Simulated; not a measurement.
# NaAu5: from a guess to a relaxed structure, part 2 of 2

Aim: relax a trial structure of NaAu5 and see where it ends.

DFT PBE, scalar-relativistic, plane waves, PAW. Earlier steps stand in the parts before.

### Step 4. Full relaxation

The end of the coarse run is made exact in the group found at a tolerance of 0.06 Å and reduced to its primitive cell.

Contents of input.yaml:

```yaml
crystal:
  lattice:
    - [0.0, 6.2885518957, 6.2885518957]
    - [6.2885518957, 0.0, 6.2885518957]
    - [6.2885518957, 6.2885518957, 0.0]
  atoms:
    - { symbol: Na, position: [0.25, 0.25, 0.25] }
    - { symbol: Na, position: [0.75, 0.75, 0.75] }
    - { symbol: Au, position: [0.6209616577, 0.6209616577, 0.6209616577] }
    - { symbol: Au, position: [0.6209616577, 0.6209616577, 0.1371150268] }
    - { symbol: Au, position: [0.6209616577, 0.1371150268, 0.6209616577] }
    - { symbol: Au, position: [0.1371150268, 0.6209616577, 0.6209616577] }
    - { symbol: Au, position: [0.3790383423, 0.3790383423, 0.3790383423] }
    - { symbol: Au, position: [0.3790383423, 0.3790383423, 0.8628849732] }
    - { symbol: Au, position: [0.3790383423, 0.8628849732, 0.3790383423] }
    - { symbol: Au, position: [0.8628849732, 0.3790383423, 0.3790383423] }
    - { symbol: Au, position: [0.0, 0.0, 0.0] }
    - { symbol: Au, position: [0.5, 0.5, 0.5] }
basis:
  ecutwfc: 420
kpoints:
  mp_grid: { grid: [6, 6, 6] }
hamiltonian:
  xc: pbe
scf:
  occupations: { method: gaussian, width: 0.1 }
output:
  forces: true
  stress: true
  eigenvalues: true
relax:
  adjacent_minimum: "off"
  f_tol: 0.01
  max_steps: 80
  cell: { stress_tol: 0.05 }
```

Started as:

```console
$ dft run input.yaml --threads 1 --pin off --max-ram 2560MiB --backend cpu --events-out ev --progress --plain --runs-dir out
```

Output:

```text
Warning: RAYON_NUM_THREADS=1 ignored (pool sized by the plan → 1); use --threads N
Engine: dft, x86_64-unknown-linux-gnu
Pseudopotentials: kind: paw
Pseudopotential: Na, paw, valence charge 9, recommended cutoff 420 eV (normal), Na.paw
Pseudopotential: Au, paw, valence charge 19, recommended cutoff 420 eV (normal), Au.paw
Functional definition: PBE
  parameter kappa = 0.804
  parameter beta = 0.06672455060314922
  exchange = pbe_x(kappa = kappa, mu = beta*pi^2/3)
  correlation = pbe_c(beta = beta)
Crystal: 12 atoms, lattice volume = 497.373 Å³
Basis set: ecut = 420 eV, 9721 PW (Γ), exchange–correlation on 120×120×120 points (8 copies of the dense FFT grid, shifted against one another)
Bands: 125, of which v1, the nominal top of the filled ones, is band 104 counted from 1 (103 counted from 0)
Symmetry: 48 space group operations
Space group: Fm-3m (ITA 225), of the structure as read, at distance tolerance 7.9e-5 Å
k-points: 16 of 216
Non-local potential: Na, projectors of the file, l = 0: 3, l = 1: 2, l = 2: 1
Non-local potential: Au, projectors of the file, l = 0: 3, l = 1: 2, l = 2: 2, l = 3: 1
PAW form: soft (Blöchl's): semilocal exchange-correlation on the pseudo side does not see the compensation charge
PAW one-centre angular grid: Na, 110 points (default); XC on 64 Gauss nodes
PAW one-centre angular grid: Au, 590 points (default); XC on 64 Gauss nodes
Initial density: superposition of atomic densities (neutral atoms: chi_scale 0, normalization atom), corrected by the library's trained network
Initial wavefunctions: pseudopotential atomic-orbital guess
Functional: x = pbe(κ = 0.804, μ = 0.2195149727645171), c = pbe(β = 0.06672455060314922)
SCF iter   1: F=—  HF=-134455.081006 eV  |F-HF|=—  |Δ(HF+E_count)|=         —  Δρ=7.65e-3  dr2=1.81e0  ethr=1.77e-3  ⟨swp⟩=5.7  Hψ=7293  notcnv=0  defer=81
preconditioner: auto → LDOS  [insulator: Δε(μ)=0.161 eV  Ē_g=8.654 eV  σ=0.100 eV  W_gap=0.74  n_scr=112 (ndim 8)  ℏωp=18.5 eV  f_vac=0.374  D(μ)=2.36/eV (n_scr^D=8)  ε∞_Penn≈5.6  β→1.0]
SCF iter   2: F=—  HF=-134455.393345 eV  |F-HF|=—  |Δ(HF+E_count)|=   3.12e-1  Δρ=1.19e-2  dr2=4.80e0  ethr=8.68e-4  ⟨swp⟩=2.2  Hψ=2525  notcnv=0  defer=214  recentre
SCF iter   3: F=—  HF=-134454.900912 eV  |F-HF|=—  |Δ(HF+E_count)|=   4.92e-1  Δρ=2.11e-3  dr2=1.36e-1  ethr=8.68e-4  ⟨swp⟩=2.0  Hψ=2534  notcnv=0  defer=130
SCF iter   4: F=—  HF=-134454.896229 eV  |F-HF|=—  |Δ(HF+E_count)|=   4.68e-3  Δρ=1.12e-3  dr2=3.43e-2  ethr=6.54e-5  ⟨swp⟩=1.4  Hψ=2323  notcnv=0  defer=171
SCF iter   5: F=—  HF=-134454.894276 eV  |F-HF|=—  |Δ(HF+E_count)|=   1.95e-3  Δρ=2.89e-4  dr2=1.95e-3  ethr=1.65e-5  ⟨swp⟩=1.1  Hψ=1796  notcnv=0  defer=171
SCF iter   6: F=—  HF=-134454.894181 eV  |F-HF|=—  |Δ(HF+E_count)|=   9.49e-5  Δρ=5.15e-5  dr2=6.95e-5  ethr=9.36e-7  ⟨swp⟩=1.9  Hψ=1837  notcnv=0  defer=171
SCF iter   7: F=—  HF=-134454.893110 eV  |F-HF|=—  |Δ(HF+E_count)|=   1.07e-3  Δρ=3.49e-5  dr2=7.33e-6  ethr=3.34e-8  ⟨swp⟩=2.0  Hψ=3114  notcnv=0  defer=171
SCF iter   8: F=—  HF=-134454.893111 eV  |F-HF|=—  |Δ(HF+E_count)|=   1.23e-6  Δρ=9.28e-6  dr2=8.85e-7  ethr=3.53e-9  ⟨swp⟩=2.2  Hψ=2877  notcnv=0  defer=171
SCF iter   9: F=—  HF=-134454.893111 eV  |F-HF|=—  |Δ(HF+E_count)|=   4.12e-7  Δρ=7.59e-6  dr2=2.05e-6  ethr=4.26e-10  ⟨swp⟩=2.1  Hψ=2690  notcnv=0  defer=171  recentre
SCF iter  10: F=—  HF=-134454.893111 eV  |F-HF|=—  |Δ(HF+E_count)|=   4.99e-8  Δρ=3.69e-6  dr2=3.44e-7  ethr=4.26e-10  ⟨swp⟩=2.0  Hψ=1910  notcnv=0  defer=171
SCF iter  11: F=-134454.893111 eV  HF=-134454.893111 eV  |F-HF|=2.52e-8  |Δ(HF+E_count)|=   1.07e-8  Δρ=1.07e-6  dr2=2.91e-8  ethr=4.81e-11  ⟨swp⟩=10.8  Hψ=8104  notcnv=0
SCF 1 converged in 11 iterations: F = -134454.893111 eV  dr2 = 2.91e-8
relax step   1: F+E_penalty+E_count = -134454.89311135 eV  Δ(F+E_penalty+E_count) = +0.000e0 eV  max|allowed force component| = 3.397e-2 eV/Å  Δτ_max = 0.0000 Å  P = +0.049 GPa  Ω = 497.373 Å³  (11 SCF iters, dr2 threshold 1.00e-7 eV, accepted)
[... 13 lines left out ...]
relax step   2: F+E_penalty+E_count = -134454.89548789 eV  Δ(F+E_penalty+E_count) = -2.377e-3 eV  max|allowed force component| = 1.311e-2 eV/Å  Δτ_max = 0.0098 Å  P = +0.151 GPa  Ω = 499.289 Å³  energy of the carried Pulay correction = -2.416e-4 eV  (7 SCF iters, dr2 threshold 7.21e-8 eV, accepted)
[... 11 lines left out ...]
relax step   3: F+E_penalty+E_count = -134454.89661165 eV  Δ(F+E_penalty+E_count) = -1.124e-3 eV  max|allowed force component| = 7.365e-3 eV/Å  Δτ_max = 0.0024 Å  P = +0.087 GPa  Ω = 501.663 Å³  energy of the carried Pulay correction = -5.394e-4 eV  (6 SCF iters, dr2 threshold 5.71e-8 eV, accepted)
[... 11 lines left out ...]
relax step   4: F+E_penalty+E_count = -134454.89689024 eV  Δ(F+E_penalty+E_count) = -2.786e-4 eV  max|allowed force component| = 6.094e-3 eV/Å  Δτ_max = 0.0024 Å  P = -0.017 GPa  Ω = 504.938 Å³  energy of the carried Pulay correction = -9.482e-4 eV  (7 SCF iters, dr2 threshold 1.87e-8 eV, accepted)
[... 14 lines left out ...]
relax step   5: F+E_penalty+E_count = -134454.89780721 eV  Δ(F+E_penalty+E_count) = -9.170e-4 eV  max|allowed force component| = 6.132e-3 eV/Å  Δτ_max = 0.0000 Å  P = -0.018 GPa  Ω = 504.938 Å³  stress off target by 1.81e-2 GPa  SCF on the basis re-selected at this cell (its energy is not comparable with the rows above)  (10 SCF iters)
basis re-selected at this cell: Δ(F+E_penalty+E_count) = -9.170e-4 eV, ΔP = -0.001 GPa vs the last step (what re-selecting the basis moved, of the pressure what is left beyond the Pulay correction that the steps carried, after the strain that the cell walked since its last selection, with what the two solves' SCF thresholds leave and, on support functions, any second-order correction that the steps lacked; it is no measure of the basis error at this ecutwfc). This SCF's stress stands 1.81e-2 GPa from its target on what of the cell is left free (relax.cell.stress_tol is 5.00e-2 GPa) and its largest allowed force component is 6.13e-3 eV/Å (relax.f_tol is 1.00e-2 eV/Å): within both
SCF converged after 10 iterations
Free energy (F): -134454.897807 eV
Harris-Foulkes:  -134454.897807 eV  (|F-HF|=3.49e-10)
Internal energy: -134454.838857 eV  (E = F + TS)
E sigma→0 (E₀):  -134454.868332 eV
Entropy (-TS):   -0.058951 eV (-4.913 meV/atom)
Fermi energy:    3.969065 eV
--- Per-component energies (eV) ---
  E_band       = -5364.526618
  E_kinetic    = 6301.142377
  E_local      = -44040.093183  (includes V_loc(G=0)·N_el)
  E_nonlocal   = 982.440182
  E_hartree    = 18969.033315
  E_xc         = -2341.273187
  E_vxc        = -2827.154411  (∫ρ·V_xc dr)
  E_paw        = -97606.044306  (= ΣΔE_a)
  E_vpaw       = -3718.942815  (= ΣTr[D̂ρ^β])
  E_aug_tail   = 0.014299  (compensation charges beyond the density's cutoff)
  E_ewald      = -16720.058354
  E_smearing   = -0.058951  (= −TS)
  E_closure    = -0.000000  (closes the sum)
  Σ components = -134454.897807   (vs F -134454.897807, Δ=0.00e0)
--- Forces (eV/Å), atoms counted from 1 ---
  atom   1  Na    -0.00000000    -0.00000000    -0.00000000
  atom   2  Na     0.00000000     0.00000000     0.00000000
  atom   3  Au    -0.00613216    -0.00613216    -0.00613216
  atom   4  Au     0.00613216     0.00613216    -0.00613216
  atom   5  Au     0.00613216    -0.00613216     0.00613216
  atom   6  Au    -0.00613216     0.00613216     0.00613216
  atom   7  Au     0.00613216     0.00613216     0.00613216
  atom   8  Au    -0.00613216    -0.00613216     0.00613216
  atom   9  Au    -0.00613216     0.00613216    -0.00613216
  atom  10  Au     0.00613216    -0.00613216    -0.00613216
  atom  11  Au     0.00000000    -0.00000000     0.00000000
  atom  12  Au     0.00000000     0.00000000     0.00000000
  max |Σ_I F_I| component: 1.56e-17 eV/Å
--- Stress (GPa, compression-positive) ---
       -0.018110      -0.000000      -0.000000
        0.000000      -0.018110       0.000000
       -0.000000       0.000000      -0.018110
  P = ⅓ Tr σ = -0.0181 GPa (-0.181 kbar)
--- Band table (eV; the first three rows and the last of 16) ---
  k-point 0: bands = ["-101.6072", "-99.9948", "-99.9940", "-99.9940", "-99.9940", "-99.9932", "-99.9932", "-99.9932", "-99.9923", "-98.4131", "-53.0766", "-53.0766", "-53.0766", "-51.6241", "-51.5999", "-51.5999", "-51.5999", "-51.5990", "-51.5990", "-51.5990", "-51.5867", "-51.4262", "-51.4262", "-51.4236", "-51.4236", "-51.4236", "-51.4110", "-51.4110", "-51.4110", "-51.4041", "-51.4041", "-51.4041", "-51.3932", "-51.3932", "-51.3932", "-51.3908", "-51.3908", "-49.9199", "-49.9199", "-49.9199", "-47.8495", "-47.8495", "-19.7786", "-19.7786", "-19.7786", "-19.7786", "-19.7786", "-19.7786", "-2.6691", "-1.7168", "-1.7168", "-1.7168", "-1.2144", "-1.2144", "-0.0694", "-0.0694", "-0.0694", "0.6558", "0.6558", "0.6558", "0.6646", "0.9021", "0.9021", "1.0281", "1.0281", "1.0281", "1.0390", "1.0390", "1.0390", "1.2834", "1.2834", "1.2834", "1.2941", "1.5812", "1.5812", "1.5812", "1.6615", "1.6615", "1.6615", "1.7424", "1.7424", "1.7424", "1.7960", "1.7960", "1.9449", "1.9449", "2.1971", "2.1971", "2.1971", "2.3534", "2.3534", "2.5955", "2.5955", "2.5955", "2.8581", "2.8581", "2.8581", "2.9112", "2.9112", "2.9112", "2.9137", "2.9137", "3.3648", "4.0210", "4.1045", "4.1045", "4.1045", "4.1943", "6.5534", "6.5534", "6.9858", "6.9858", "6.9858", "8.8420", "8.8420", "8.8420", "9.1323", "9.1323", "9.1323", "10.0771", "10.0771", "10.0771", "11.5666", "11.7526", "11.8927"]
[... 3 lines left out ...]
--- Relaxed structure (4 steps of the walk, 4 accepted, 1 SCFs on fresh bases) ---
  F+E_penalty+E_count = -134454.89780721 eV   max|allowed force component| = 6.132e-3 eV/Å   (the final SCF, on the basis selected at the relaxed cell)
  cell:  # Å, volume = 504.9380 Å³
    - [1.0795819510763616e-33, 6.320275646731406, 6.320275646731406]
    - [6.320275646731406, 1.1432740982743393e-33, 6.320275646731406]
    - [6.320275646731406, 6.320275646731406, 1.5923037602798717e-33]
  atoms:
    - { symbol: Na, position: [0.25, 0.25, 0.25] }
    - { symbol: Na, position: [0.7500000000000001, 0.7500000000000001, 0.7500000000000001] }
    - { symbol: Au, position: [0.6202944499857408, 0.6202944499857408, 0.6202944499857408] }
    - { symbol: Au, position: [0.6202944499857408, 0.6202944499857408, 0.13911665004277773] }
    - { symbol: Au, position: [0.6202944499857408, 0.13911665004277773, 0.6202944499857408] }
    - { symbol: Au, position: [0.13911665004277773, 0.6202944499857408, 0.6202944499857408] }
    - { symbol: Au, position: [0.37970555001425926, 0.37970555001425926, 0.37970555001425926] }
    - { symbol: Au, position: [0.37970555001425926, 0.37970555001425926, 0.8608833499572224] }
    - { symbol: Au, position: [0.37970555001425926, 0.8608833499572224, 0.3797055500142592] }
    - { symbol: Au, position: [0.8608833499572224, 0.37970555001425926, 0.3797055500142592] }
    - { symbol: Au, position: [-3.7355256758844675e-20, -2.5861331602277015e-20, -3.448177546970268e-20] }
    - { symbol: Au, position: [0.5, 0.5, 0.5] }
```

It took 4.4 min on 1 thread of Intel Xeon Platinum 8259CL at 2.50GHz (Skylake/Cascade Lake), shared host; peak memory 1.2 GiB.

Step by step:

```csv
step,E - E(step 1) (eV/cell),largest force component (eV/Å),pressure (GPa),volume (Å³)
1,0.0000,0.0340,0.05,497.37
2,-0.0024,0.0131,0.15,499.29
3,-0.0035,0.0074,0.09,501.66
4,-0.0038,0.0061,-0.02,504.94
5,-0.0047,0.0061,-0.02,504.94
```

Step 1 is the start. Step 5 repeats the geometry before it on a plane-wave basis chosen anew for that cell, so its energy need not be comparable with the rows above.

|  | before | after | change |
| --- | --- | --- | --- |
| a (Å) | 8.893 | 8.938 | +0.5 % |
| b (Å) | 8.893 | 8.938 | +0.5 % |
| c (Å) | 8.893 | 8.938 | +0.5 % |
| volume (Å³/atom) | 41.45 | 42.08 | +1.5 % |
| shortest distance (Å) | 2.635 | 2.634 | 0.0 % |
| space group (0.01 Å) | Fm-3m | Fm-3m | same |

The run keeps the 48 symmetry operations of the start, so it could not have lowered the symmetry.

### Step 5. Outcome

What follows sums up all 2 parts. Changes of volume or cell count from the first structure of part 1.

```
                              quantity                                                                         value
symmetry at the end (tolerance 0.05 Å)                                                   space group Fm-3m (No. 225)
                     conventional cell  a = 12.641 Å, b = 12.641 Å, c = 12.641 Å, α = 90.00°, β = 90.00°, γ = 90.00°
                                volume                                                                 42.08 Å³/atom
              energy over the elements                                                                 +0.94 eV/atom
                       gap on the mesh                                                                  none (metal)
```

In words: The space group Fm-3m (No. 225) is kept, and the volume per atom grows by 76.6 % from the first guess. With a positive formation energy it can't be a ground state. No finished test with a distortion of lower symmetry is shown, so the end may be a saddle point. The runs treat Au without spin-orbit coupling. Where forces pass 15 eV/Å atoms stand far too close, the PAW spheres overlap strongly and those numbers are rough.
